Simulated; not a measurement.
This script makes vertical energies of changing the electron count of C₂H₅BO, SMILES BC(C)=O with the DFT code, driven from Python.

`ip_c2h5bo.py`
```python
"""Vertical ionisation energy and electron affinity of C2H5BO."""

import dft as az


def energy_of(molecule, charge=0, unpaired=0):
    calc = (
        molecule.calculation()
        .basis(gaussian="def2-SVPD")
        .functional("r2SCAN")
        .scf(lower_state_search="light")
    )
    if charge:
        calc = calc.charge(charge)
    if unpaired:
        calc = calc.spin("collinear", total=unpaired)
    report = calc.run().report
    if report["published_state_doubts"]:
        print("  doubts:", report["published_state_doubts"])
    return report["free_energy_ev"]

mol = (
    az.Crystal.molecule()
    .atom("B", (-0.7532, 0.9995, -0.6885))
    .atom("C", (0.2266, -0.1242, -0.5388))
    .atom("C", (0.4347, -0.7385, 0.7913))
    .atom("O", (0.9157, -0.5128, -1.5186))
    .atom("H", (-0.985, 1.5238, -1.7788))
    .atom("H", (-1.4006, 1.4595, 0.2355))
    .atom("H", (-0.452, -1.172, 1.1951))
    .atom("H", (1.266, -1.5303, 0.7284))
    .atom("H", (0.8364, 0.0487, 1.5573))
)

# delta-SCF style differences, no relaxation
parent = energy_of(mol, 0, 0)
cation = energy_of(mol, 1, 1)
print(f"E(N)   = {parent:.5f} eV")
print(f"E(N-1) = {cation:.5f} eV  (1 unpaired)")
print(f"vertical ionisation energy {cation - parent:.3f} eV")
anion = energy_of(mol, -1, 1)
print(f"E(N+1) = {anion:.5f} eV  (1 unpaired)")
print(f"vertical electron affinity {parent - anion:.3f} eV" + ("" if anion < parent else " (unbound in this basis)"))
print(f"fundamental gap IP - EA = {cation + anion - 2 * parent:.3f} eV")
```

What does it cost to change the electron count at this fixed geometry?

At this unrelaxed geometry removing an electron costs 9.68 eV and adding one releases 1.53 eV.

What the script printed:

```console
$ python ip_c2h5bo.py
E(N)   = -4870.69475 eV
E(N-1) = -4861.01903 eV  (1 unpaired)
vertical ionisation energy 9.676 eV
E(N+1) = -4872.22620 eV  (1 unpaired)
vertical electron affinity 1.531 eV
fundamental gap IP - EA = 8.144 eV
```

Reading the output:
- The settings weren't tested for convergence.
- The geometry is a force-field or estimated start, not a minimum of this method, and the basis set is short of its limit. All parts are taken at fixed geometry, without zero-point energy. At an unrelaxed start these energies can be a whole eV from those at the minimum, and a small affinity can change sign.
- The whole script took 12 s on 1 thread of Intel(R) Xeon(R) 6975P-C (Granite Rapids), on a shared host, peak memory 0.27 GiB.

(Lines on the test bed's own set-up are left out of the output.)
